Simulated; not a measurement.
# KI: a single-point run

Wanted: a converged single-point run for KI, and a check of what comes out. The structure is shown as the input types it. The cell is built on a prototype (zincblende) and needn't be the phase found in nature.

Program: an electronic-structure code. Level of theory: density functional or hybrid calculation with the settings of its input, plane waves (as first typed). These are calculated values, not measurements.

## 1. Starting point

The structure is cubic, space group F-43m (No. 216). Conventional cell: a = 7.932 Å, b = 7.932 Å, c = 7.932 Å, α = 90.00°, β = 90.00°, γ = 90.00°. K (site symmetry -43m) is surrounded by 4 I at 3.43 Å. I (site symmetry -43m) has 4 K at 3.43 Å as nearest neighbours.

Coordinates:

```
K I
1.0
     0.00000    3.96589    3.96589
     3.96589    0.00000    3.96589
     3.96589    3.96589    0.00000
K I
1 1
Cartesian
  0.0000 0.0000 0.0000
  1.9829 1.9829 1.9829
```

## 2. The calculation

input.yaml reads:

```yaml
crystal:
  lattice:
    - [0.0, 3.9658942823, 3.9658942823]
    - [3.9658942823, 0.0, 3.9658942823]
    - [3.9658942823, 3.9658942823, 0.0]
  atoms:
    - { symbol: K, position: [0.0, 0.0, 0.0] }
    - { symbol: I, position: [0.25, 0.25, 0.25] }
kpoints:
  mp_grid: { grid: [4, 4, 4] }
hamiltonian:
  xc: pbesol
scf:
  occupations: { method: fixed }
  n_extra_bands: 4
  max_iter: 76
output:
  forces: true
  stress: true
  eigenvalues: true
basis:
  ecutrho_ratio: 1
```

Command:

```sh
$ dft run input.yaml --threads 4 --pin off --max-ram 3686MiB --backend cpu --events-out ev --progress --plain --runs-dir out
```

Q: Will this input give a usable result? If not, why, and what should change?

The program finished normally, with warnings (cutoff below recommended). Its log warns: «basis.ecutrho_ratio = 1 (ecutrho = 420 eV) is below the records' recommended 1680 eV»

Look at the input: basis.ecutrho_ratio is 1. The density grid can't hold the products of the orbitals.

Run again and compare: delete basis.ecutrho_ratio (the default then holds).

Cost: the run behind this (2 atoms in its input) took 0.66 s (wall time) on 4 threads of Arm Neoverse V2. The host was shared, and the program was a development build.
